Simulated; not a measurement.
# RaSe (hBN): how the settings move a single-point run

How sensitive is a single-point run of RaSe (hBN) to its settings? A reference run comes first, then five runs with altered input.

Program: an electronic-structure code. Level of theory: reference: DFT PBE, scalar-relativistic, plane waves, PAW. These are calculated values, not measurements.

### Step 1. The structure to begin with

It takes space group P6_3/mmc (No. 194, hexagonal). The conventional cell has a = 5.486 Å, b = 5.486 Å, c = 17.637 Å, α = 90.00°, β = 90.00°, γ = 120.00°. Ra (site symmetry -6m2) is surrounded by 3 Se at 3.17 Å. Se (site symmetry -6m2) has 3 Ra at 3.17 Å as nearest neighbours.

As a file:

```cif
data_structure
_symmetry_space_group_name_H-M 'P 1'
_symmetry_Int_Tables_number 1
_cell_length_a 5.4859
_cell_length_b 5.4859
_cell_length_c 17.6375
_cell_angle_alpha 90.000
_cell_angle_beta 90.000
_cell_angle_gamma 120.000
_cell_volume 459.69
loop_
_atom_site_label
_atom_site_type_symbol
_atom_site_fract_x
_atom_site_fract_y
_atom_site_fract_z
_atom_site_occupancy
Ra1 Ra 0.33333 0.66667 0.25000 1
Ra2 Ra 0.66667 0.33333 0.75000 1
Se1 Se 0.33333 0.66667 0.75000 1
Se2 Se 0.66667 0.33333 0.25000 1
```

### Step 2. Baseline

Contents of input.yaml:

```yaml
crystal:
  lattice:
    - [5.4859068978, 0.0, 0.0]
    - [-2.7429534489, 4.7509347363, 0.0]
    - [0.0, 0.0, 17.6374523593]
  atoms:
    - { symbol: Ra, position: [0.3333333333, 0.6666666667, 0.25] }
    - { symbol: Ra, position: [0.6666666667, 0.3333333333, 0.75] }
    - { symbol: Se, position: [0.3333333333, 0.6666666667, 0.75] }
    - { symbol: Se, position: [0.6666666667, 0.3333333333, 0.25] }
basis:
  ecutwfc: 600
  ecutrho_ratio: 5
kpoints:
  mp_grid: { grid: [6, 6, 2] }
  band_path:
    path:
      - [[0.0, 0.0, 0.0], [0.5, 0.0, 0.0], [0.33333333, 0.33333333, 0.0], [0.0, 0.0, 0.0], [0.0, 0.0, 0.5], [0.5, 0.0, 0.5], [0.33333333, 0.33333333, 0.5], [0.0, 0.0, 0.5]]
      - [[0.5, 0.0, 0.5], [0.5, 0.0, 0.0]]
      - [[0.33333333, 0.33333333, 0.5], [0.33333333, 0.33333333, 0.0]]
    npoints: 14
hamiltonian:
  xc: pbe
scf:
  occupations: { method: gaussian, width: 0.05 }
  n_extra_bands: 19
output:
  forces: true
  stress: true
  eigenvalues: true
  populations: true
  dos: { projected: true, de: 0.02, nscf_kmesh: { grid: [9, 9, 3] } }
  bader: true
  write_density: true
  write_potential: true
  elf: true
  volumetric_format: npy
```

Started as:

```sh
$ dft run input.yaml --threads 2 --pin off --max-ram 3072MiB --backend cpu --events-out ev --progress --plain --runs-dir out
```

From the output:

```text
[...]
Basis set: ecut = 600 eV, 15239 PW (Γ), exchange–correlation on 100×100×320 points (8 copies of the dense FFT grid, shifted against one another)
[...]
k-points: 14 of 72
[...]
SCF iter   1: F=—  HF=-41662.881815 eV  |F-HF|=—  |Δ(HF+E_count)|=         —  Δρ=2.36e-2  dr2=8.91e0  ethr=3.10e-3  ⟨swp⟩=8.9  Hψ=4131  notcnv=0  defer=41
preconditioner: auto → Resta (q_TF=auto, 2.003 Å⁻¹)  ε∞=1.5  [insulator: Δε(μ)=3.811 eV  Ē_g=12.633 eV  σ=0.050 eV  W_gap=1.00  n_scr=64 (ndim 8)  ℏωp=9.2 eV  f_vac=0.482  D(μ)=0.00/eV (n_scr^D=0)  ε∞_Penn≈1.5]
SCF iter   2: F=—  HF=-41660.032823 eV  |F-HF|=—  |Δ(HF+E_count)|=    2.85e0  Δρ=9.08e-3  dr2=6.75e-1  ethr=3.10e-3  ⟨swp⟩=3.2  Hψ=1310  notcnv=0  defer=176
[...]
SCF iter   7: F=—  HF=-41659.917691 eV  |F-HF|=—  |Δ(HF+E_count)|=   1.69e-5  Δρ=1.03e-5  dr2=6.46e-7  ethr=1.75e-8  ⟨swp⟩=2.0  Hψ=964  notcnv=0  defer=176
SCF iter   8: F=-41659.917692 eV  HF=-41659.917692 eV  |F-HF|=1.65e-9  |Δ(HF+E_count)|=   9.37e-7  Δρ=2.21e-6  dr2=3.57e-8  ethr=1.39e-10  ⟨swp⟩=23.3  Hψ=7701  notcnv=0
[...]
SCF converged after 8 iterations
Free energy (F): -41659.917692 eV
[...]
E sigma→0 (E₀):  -41659.917692 eV
Fermi energy:    0.963378 eV
[...]
  P = ⅓ Tr σ = -0.0143 GPa (-0.143 kbar)
[...]
```

Wall time 2 min (2 threads of Arm Neoverse V1, shared host); peak memory 2.5 GiB.

### Step 3. Again, with occupations.method cold, occupations.width 0.3, n_extra_bands 16

Contents of input.yaml:

```yaml
crystal:
  lattice:
    - [5.485906897805, 0.0, 0.0]
    - [-2.742953448903, 4.750934736296, 0.0]
    - [0.0, 0.0, 17.6374523593]
  atoms:
    - { symbol: Ra, position: [0.3333333333333, 0.6666666666667, 0.25] }
    - { symbol: Ra, position: [0.6666666666667, 0.3333333333333, 0.75] }
    - { symbol: Se, position: [0.3333333333333, 0.6666666666667, 0.75] }
    - { symbol: Se, position: [0.6666666666667, 0.3333333333333, 0.25] }
basis:
  ecutwfc: 600
  ecutrho_ratio: 5
kpoints:
  mp_grid: { grid: [6, 6, 2] }
hamiltonian:
  xc: pbe
scf:
  occupations: { method: cold, width: 0.3 }
  n_extra_bands: 16
output:
  forces: true
  stress: true
```

Started as:

```sh
$ dft run input.yaml --threads 2 --pin off --max-ram 3072MiB --backend cpu --events-out ev --progress --plain --runs-dir out
```

Log, cut to the lines that bear on the results:

```text
Warning: RAYON_NUM_THREADS=2 ignored (pool sized by the plan → 2); use --threads N
scf.n_extra_bands = 16 over 36 filled bands (N_el = 72.0): the run solves 52 bands
[...]
Pseudopotentials: kind: paw
Pseudopotential: Ra, paw, valence charge 20, recommended cutoff 540 eV (normal), Ra.paw
Pseudopotential: Se, paw, valence charge 16, recommended cutoff 420 eV (normal), Se.paw
Functional definition: PBE
[...]
Crystal: 4 atoms, lattice volume = 459.688 Å³
Basis set: ecut = 600 eV, 15239 PW (Γ), exchange–correlation on 100×100×320 points (8 copies of the dense FFT grid, shifted against one another)
Bands: 52, of which v1, the nominal top of the filled ones, is band 36 counted from 1 (35 counted from 0)
Symmetry: 24 space group operations
Space group: P63/mmc (ITA 194), of the structure as read, at distance tolerance 7.7e-5 Å
k-points: 14 of 72
[...]
SCF iter   1: F=—  HF=-41662.880491 eV  |F-HF|=—  |Δ(HF+E_count)|=         —  Δρ=2.37e-2  dr2=8.97e0  ethr=3.10e-3  ⟨swp⟩=11.7  Hψ=3811  notcnv=0
[...]
SCF iter  10: F=-41659.917692 eV  HF=-41659.917692 eV  |F-HF|=4.80e-10  |Δ(HF+E_count)|=  8.44e-10  S|Δr|=  3.79e-10  Δρ=3.72e-7  dr2=5.25e-10  ethr=5.04e-12  ⟨swp⟩=3.0  Hψ=1652  notcnv=0
[...]
SCF converged after 10 iterations
Stability not checked: this state was not tested for a lower state beside it, because cold or Methfessel-Paxton smearing, or corrected tetrahedra, fill the levels in a way that the test cannot read (fill_not_monotonic; see scf.lower_state_search)
Free energy (F): -41659.917692 eV
F+E_penalty+E_count: -41659.917692 eV  (lagrangian_ev)
[...]
E sigma→0 (E₀):  -41659.917692 eV
Entropy (-TS):   0.000000 eV (0.000 meV/atom)
Fermi energy:    1.163091 eV
Smearing:        width narrowed from 0.3000 eV (input) to 0.2420 eV after iteration 8, whose occupations did not sum to the number of electrons (Fermi level in a gap)
Step filling:    the computed levels leave a gap of 1.7952 eV = 7.4 smearing widths at the electron count; against every level under it full and every level over it empty, smearing changes F+E_penalty+E_count by -1.30e-7 meV and its σ→0 estimate by -4.10e-6 meV
[...]
--- Forces (eV/Å), atoms counted from 1 ---
  atom   1  Ra    -0.00000000    -0.00000000     0.00000000
  atom   2  Ra     0.00000000     0.00000000     0.00000000
  atom   3  Se    -0.00000000    -0.00000000     0.00000000
  atom   4  Se     0.00000000     0.00000000     0.00000000
[...]
--- Stress (GPa, compression-positive) ---
       -0.015402       0.000000       0.000000
        0.000000      -0.015402       0.000000
        0.000000       0.000000      -0.012251
  P = ⅓ Tr σ = -0.0144 GPa (-0.144 kbar)
```

Run time: 16 s. Hardware: 2 threads of Arm Neoverse V1, shared host; peak memory 1.8 GiB.

Changing the smearing and band count hardly moves the energy: 0.0 meV/atom.

### Step 4. Again, with occupations.method tetrahedron, mixing.algorithm anderson, mixing.beta 0.2, width left to its default

Contents of input.yaml:

```yaml
crystal:
  lattice:
    - [5.485906897805, 0.0, 0.0]
    - [-2.742953448903, 4.750934736296, 0.0]
    - [0.0, 0.0, 17.6374523593]
  atoms:
    - { symbol: Ra, position: [0.3333333333333, 0.6666666666667, 0.25] }
    - { symbol: Ra, position: [0.6666666666667, 0.3333333333333, 0.75] }
    - { symbol: Se, position: [0.3333333333333, 0.6666666666667, 0.75] }
    - { symbol: Se, position: [0.6666666666667, 0.3333333333333, 0.25] }
basis:
  ecutwfc: 600
  ecutrho_ratio: 5
kpoints:
  mp_grid: { grid: [6, 6, 2] }
hamiltonian:
  xc: pbe
scf:
  occupations: { method: tetrahedron }
  mixing: { algorithm: anderson, beta: 0.2 }
output:
  forces: true
  stress: true
```

Started as:

```sh
$ dft run input.yaml --threads 2 --pin off --max-ram 3072MiB --backend cpu --events-out ev --progress --plain --runs-dir out
```

Log, cut to the lines that bear on the results:

```text
Warning: output.forces, output.stress, relax.cell or npt_langevin: where a Kohn–Sham band that disperses or a degenerate level is filled in part under the method tetrahedron, the forces or the stress that this run publishes need not agree with its energy (scf.occupations.method in the [...]
Warning: RAYON_NUM_THREADS=2 ignored (pool sized by the plan → 2); use --threads N
band count auto-derived: 45 (N_el = 72.0; filled up to band 36; 44 by the electrons, moments and atoms)
[...]
[... 4 set-up lines as earlier in the session ...]
[...]
Crystal: 4 atoms, lattice volume = 459.688 Å³
Basis set: ecut = 600 eV, 15239 PW (Γ), exchange–correlation on 100×100×320 points (8 copies of the dense FFT grid, shifted against one another)
Bands: 45, of which v1, the nominal top of the filled ones, is band 36 counted from 1 (35 counted from 0)
[... 1 set-up line as earlier in the session ...]
[...]
SCF iter   1: F=—  HF=-41662.882723 eV  |F-HF|=—  |Δ(HF+E_count)|=         —  Δρ=2.35e-2  dr2=8.83e0  ethr=3.10e-3  ⟨swp⟩=10.3  Hψ=3100  notcnv=0
[...]
SCF iter  13: F=-41659.917692 eV  HF=-41659.917692 eV  |F-HF|=1.41e-9  |Δ(HF+E_count)|=   2.51e-8  Δρ=6.59e-7  dr2=2.22e-9  ethr=5.50e-11  ⟨swp⟩=4.0  Hψ=2198  notcnv=0
[...]
SCF converged after 13 iterations
Stability not checked: this state was not tested for a lower state beside it, because cold or Methfessel-Paxton smearing, or corrected tetrahedra, fill the levels in a way that the test cannot read (fill_not_monotonic; see scf.lower_state_search)
Free energy (F): -41659.917692 eV
[...]
E sigma→0 (E₀):  -41659.917692 eV
Fermi energy:    0.064586 eV
[...]
--- Forces (eV/Å), atoms counted from 1 ---
  atom   1  Ra     0.00000000    -0.00000000     0.00000000
  atom   2  Ra    -0.00000000     0.00000000     0.00000000
  atom   3  Se     0.00000000    -0.00000000     0.00000000
  atom   4  Se     0.00000000     0.00000000     0.00000000
[...]
--- Stress (GPa, compression-positive) ---
       -0.015376       0.000000       0.000000
        0.000000      -0.015376       0.000000
        0.000000       0.000000      -0.012254
  P = ⅓ Tr σ = -0.0143 GPa (-0.143 kbar)
--- Band table (eV; the first three rows and the last of 14) ---
[...]
```

It took 20 s on 2 threads of Arm Neoverse V1, shared host; peak memory 1.7 GiB.

The changed input (smearing and mixing) leaves the energy the same to the digits printed.

### Step 5. Again, with ecutwfc 600 eV, occupations.method methfessel_paxton, occupations.width 0.001, n_extra_bands 32

Contents of input.yaml:

```yaml
crystal:
  lattice:
    - [5.485906897805, 0.0, 0.0]
    - [-2.742953448903, 4.750934736296, 0.0]
    - [0.0, 0.0, 17.6374523593]
  atoms:
    - { symbol: Ra, position: [0.3333333333333, 0.6666666666667, 0.25] }
    - { symbol: Ra, position: [0.6666666666667, 0.3333333333333, 0.75] }
    - { symbol: Se, position: [0.3333333333333, 0.6666666666667, 0.75] }
    - { symbol: Se, position: [0.6666666666667, 0.3333333333333, 0.25] }
basis:
  ecutwfc: "600 eV"
  ecutrho_ratio: 5
kpoints:
  mp_grid: { grid: [6, 6, 2] }
hamiltonian:
  xc: pbe
scf:
  occupations: { method: methfessel_paxton, width: 0.001 }
  n_extra_bands: 32
output:
  forces: true
  stress: true
```

Started as:

```sh
$ dft run input.yaml --threads 2 --pin off --max-ram 3072MiB --backend cpu --events-out ev --progress --plain --runs-dir out
```

Log, cut to the lines that bear on the results:

```text
Warning: RAYON_NUM_THREADS=2 ignored (pool sized by the plan → 2); use --threads N
scf.n_extra_bands = 32 over 36 filled bands (N_el = 72.0): the run solves 68 bands
[...]
[... 4 set-up lines as earlier in the session ...]
[...]
Crystal: 4 atoms, lattice volume = 459.688 Å³
Basis set: ecut = 600 eV, 15239 PW (Γ), exchange–correlation on 100×100×320 points (8 copies of the dense FFT grid, shifted against one another)
Bands: 68, of which v1, the nominal top of the filled ones, is band 36 counted from 1 (35 counted from 0)
[... 2 set-up lines as earlier in the session ...]
k-points: 14 of 72
[...]
Stability not checked: this state was not tested for a lower state beside it, because cold or Methfessel-Paxton smearing, or corrected tetrahedra, fill the levels in a way that the test cannot read (fill_not_monotonic; see scf.lower_state_search)
Free energy (F): -41659.917692 eV
[...]
E sigma→0 (E₀):  -41659.917692 eV
Fermi energy:    0.962202 eV
Step filling:    the computed levels leave a gap of 1.7952 eV = 1795.2 smearing widths at the electron count; against every level under it full and every level over it empty, smearing changes F+E_penalty+E_count by +0.00e0 meV and its σ→0 estimate by +0.00e0 meV
[...]
--- Forces (eV/Å), atoms counted from 1 ---
  atom   1  Ra     0.00000000    -0.00000000     0.00000000
  atom   2  Ra     0.00000000     0.00000000     0.00000000
  atom   3  Se    -0.00000000    -0.00000000     0.00000000
  atom   4  Se     0.00000000     0.00000000     0.00000000
[...]
--- Stress (GPa, compression-positive) ---
       -0.015321       0.000000       0.000000
        0.000000      -0.015321       0.000000
        0.000000       0.000000      -0.012211
  P = ⅓ Tr σ = -0.0143 GPa (-0.143 kbar)
```

Wall time 15 s (2 threads of Arm Neoverse V1, shared host); peak memory 1.9 GiB.

The changed input (smearing and band count) leaves the energy the same to the digits printed.

### Step 6. Changing settings: starting moments, dispersion d4, spin_polarized true

Contents of input.yaml:

```yaml
crystal:
  lattice:
    - [5.485906897805, 0.0, 0.0]
    - [-2.742953448903, 4.750934736296, 0.0]
    - [0.0, 0.0, 17.6374523593]
  atoms:
    - { symbol: Ra, position: [0.3333333333333, 0.6666666666667, 0.25], spin: 1.0 }
    - { symbol: Ra, position: [0.6666666666667, 0.3333333333333, 0.75], spin: 3.0 }
    - { symbol: Se, position: [0.3333333333333, 0.6666666666667, 0.75], spin: 2.0 }
    - { symbol: Se, position: [0.6666666666667, 0.3333333333333, 0.25], spin: 1.0 }
basis:
  ecutwfc: 600
  ecutrho_ratio: 5
kpoints:
  mp_grid: { grid: [6, 6, 2] }
hamiltonian:
  xc: pbe
  dispersion: d4
scf:
  occupations: { method: gaussian, width: 0.05 }
output:
  forces: true
  stress: true
magnetization:
  spin_polarized: true
```

Started as:

```sh
$ dft run input.yaml --threads 2 --pin off --max-ram 3072MiB --backend cpu --events-out ev --progress --plain --runs-dir out
```

Log, cut to the lines that bear on the results:

```text
Warning: RAYON_NUM_THREADS=2 ignored (pool sized by the plan → 2); use --threads N
[...]
[... 4 set-up lines as earlier in the session ...]
[...]
Crystal: 4 atoms, lattice volume = 459.688 Å³
Basis set: ecut = 600 eV, 15239 PW (Γ), exchange–correlation on 100×100×320 points (8 copies of the dense FFT grid, shifted against one another)
Bands: 48, of which v1, the nominal top of the filled ones, is band 36 counted from 1 (35 counted from 0)
Symmetry: 12 space group operations
Space group: P-6m2 (ITA 187), of the structure as read, at distance tolerance 7.7e-5 Å
Magnetic group: BNS 187.209 (UNI 1439), of the structure as read, at distance tolerance 7.7e-5 Å
k-points: 14 of 72 (time reversal used)
[...]
Starting moments: Σ|m| = 7 μB on 4 of 4 sites
[...]
WARN: the starting moments were not kept: the SCF closed with an absolute magnetisation of 4.2e-6 μB, where they sum to 7 μB in size (4 sites). That is at most 0.1 of that sum. Measured as dr2_m measures the in/out step, that magnetisation stands 6.8e-13 eV from none, at or under the [...]
SCF converged after 13 iterations
Magnetization: 0.0000 μB (36.0000 up, 36.0000 down)
Absolute magnetization: 0.0000 μB (∫|ρ↑−ρ↓|, with the PAW one-centre terms)
Spin contamination: 0.0000 ħ² per cell (⟨S²⟩ above its minimum at these occupations)
Per-site moments (μB) at R_I (Å): [(-4.4986907005981076e-8, 1.3065070524813192), (-1.5447291550061012e-7, 1.3065070524813192), (-5.832921967528739e-7, 1.3065070524813192), (-3.6677049252566534e-7, 1.3065070524813192)]
Free energy (F): -41660.363261 eV
[...]
E sigma→0 (E₀):  -41660.363261 eV
Fermi energy:    0.963387 eV
[...]
--- Forces (eV/Å), atoms counted from 1 ---
  atom   1  Ra     0.00000000    -0.00000000     0.00000000
  atom   2  Ra    -0.00000000     0.00000000     0.00000000
  atom   3  Se     0.00000000    -0.00000000     0.00000000
  atom   4  Se     0.00000000     0.00000000     0.00000000
[...]
--- Stress (GPa, compression-positive) ---
       -0.176801       0.000000       0.000000
        0.000000      -0.176801       0.000000
        0.000000       0.000000      -0.059437
  P = ⅓ Tr σ = -0.1377 GPa (-1.377 kbar)
```

It took 57 s on 2 threads of Arm Neoverse V1, shared host; peak memory 1.9 GiB.

The energy moves by -111.4 meV/atom, nearly all of it the dispersion term itself (-111.4 meV/atom); that offset belongs to the model and is no gain or loss of stability.

### Step 7. Again, with symmetry.detect false

Contents of input.yaml:

```yaml
crystal:
  lattice:
    - [5.485906897805, 0.0, 0.0]
    - [-2.742953448903, 4.750934736296, 0.0]
    - [0.0, 0.0, 17.6374523593]
  atoms:
    - { symbol: Ra, position: [0.3333333333333, 0.6666666666667, 0.25] }
    - { symbol: Ra, position: [0.6666666666667, 0.3333333333333, 0.75] }
    - { symbol: Se, position: [0.3333333333333, 0.6666666666667, 0.75] }
    - { symbol: Se, position: [0.6666666666667, 0.3333333333333, 0.25] }
  symmetry: { detect: false }
basis:
  ecutwfc: 600
  ecutrho_ratio: 5
kpoints:
  mp_grid: { grid: [6, 6, 2] }
hamiltonian:
  xc: pbe
scf:
  occupations: { method: gaussian, width: 0.05 }
output:
  forces: true
  stress: true
```

Started as:

```sh
$ dft run input.yaml --threads 2 --pin off --max-ram 3072MiB --backend cpu --events-out ev --progress --plain --runs-dir out
```

Log, cut to the lines that bear on the results:

```text
Warning: RAYON_NUM_THREADS=2 ignored (pool sized by the plan → 2); use --threads N
[...]
[... 4 set-up lines as earlier in the session ...]
[...]
Crystal: 4 atoms, lattice volume = 459.688 Å³
Basis set: ecut = 600 eV, 15239 PW (Γ), exchange–correlation on 100×100×320 points (8 copies of the dense FFT grid, shifted against one another)
Bands: 41, of which v1, the nominal top of the filled ones, is band 36 counted from 1 (35 counted from 0)
Symmetry: 1 space group operations
k-points: 40 of 72 (time reversal used)
[...]
SCF iter   1: F=—  HF=-41662.881167 eV  |F-HF|=—  |Δ(HF+E_count)|=         —  Δρ=2.36e-2  dr2=8.85e0  ethr=3.10e-3  ⟨swp⟩=10.8  Hψ=7540  notcnv=0
[...]
SCF iter   9: F=-41659.917692 eV  HF=-41659.917692 eV  |F-HF|=1.45e-8  |Δ(HF+E_count)|=   9.55e-8  Δρ=1.74e-6  dr2=2.70e-8  ethr=1.39e-10  ⟨swp⟩=5.2  Hψ=5605  notcnv=0
[...]
SCF converged after 9 iterations
Free energy (F): -41659.917692 eV
[...]
E sigma→0 (E₀):  -41659.917692 eV
Fermi energy:    0.963361 eV
[...]
--- Forces (eV/Å), atoms counted from 1 ---
  atom   1  Ra     0.00000047     0.00000005     0.00000135
  atom   2  Ra    -0.00000007    -0.00000030    -0.00000132
  atom   3  Se    -0.00000009     0.00000086    -0.00002380
  atom   4  Se    -0.00000084    -0.00000003     0.00002385
[...]
--- Stress (GPa, compression-positive) ---
       -0.015340       0.000000      -0.000000
        0.000000      -0.015340      -0.000000
       -0.000000      -0.000000      -0.012210
  P = ⅓ Tr σ = -0.0143 GPa (-0.143 kbar)
```

It took 56 s on 2 threads of Arm Neoverse V1, shared host; peak memory 1.9 GiB.

The changed use of symmetry doesn't alter the result here (within 0.5 meV/atom).

### Step 8. Comparison

```csv
run,ending,energy change,pressure (GPa),gap (eV),force (eV/Å),cycles,time
reference,converged,0,0.0,1.80,0.00,8,2 min (other work)
"1: occupations.method cold, occupations.width 0.3, n_extra_bands 16",converged,0.0 meV/atom (σ→0),0.0,1.80,0.00,10,16 s
"2: occupations.method tetrahedron, mixing.algorithm anderson, mixing.beta 0.2, width left to its default",converged,0.0 meV/atom (σ→0),0.0,1.80,0.00,13,20 s
"3: ecutwfc 600 eV, occupations.method methfessel_paxton, occupations.width 0.001, n_extra_bands 32",converged,0.0 meV/atom (σ→0),0.0,1.80,0.00,8,15 s
"4: starting moments, dispersion d4, spin_polarized true",converged,-111.4 meV/atom (with the dispersion term),-0.1,1.80,0.00,13,57 s
5: symmetry.detect false,converged,0.0 meV/atom,0.0,1.80,0.00,9,56 s
```

Times don't compare one to one where runs were asked for different outputs or read a saved state (see the inputs); cycles count all SCF loops of a run, searches for a lower state included, where those made up much of it.

Residual by cycle in the longest SCF loop of each run; runs are numbered as in the table. The quantity is the density residual dr2, in eV.

```csv
cycle,reference,run 1,run 2,run 3,run 4,run 5
1,8.91,8.97,8.83,8.79,8.86,8.85
2,0.675,0.691,4.21,0.631,2.47,0.79
3,0.185,0.193,0.424,0.174,0.311,0.18
4,0.00954,0.00882,0.333,0.00808,0.0531,0.0126
5,4.5e-4,6.0e-4,0.0207,3.1e-4,0.00693,7.0e-4
6,1.3e-5,2.0e-5,0.00129,8.9e-6,0.00197,4.1e-5
8,3.6e-8,7.1e-8,1.9e-4,2.5e-8,3.4e-5,3.2e-7
9,-,3.6e-9,2.4e-5,-,7.2e-6,2.7e-8
10,-,5.3e-10,2.1e-6,-,4.0e-6,-
11,-,-,1.8e-7,-,3.1e-8,-
12,-,-,4.0e-8,-,2.8e-9,-
13,-,-,2.2e-9,-,3.4e-11,-
```

What this shows: Among the runs that keep the physical model, none moves the energy noticeably. The pressure spans -0.1 to 0.0 GPa over the reference and the variants of the same charge on sound settings (4 of 5 variants). Of the variants the dearest is «starting moments, dispersion d4, spin_polarized true» (57 s), the cheapest «ecutwfc 600 eV, occupations.method methfessel_paxton, occupations.width 0.001, n_extra_bands 32» (15 s), on a shared host. The sound run leaves out spin-orbit coupling, which matters for gaps with elements this heavy.
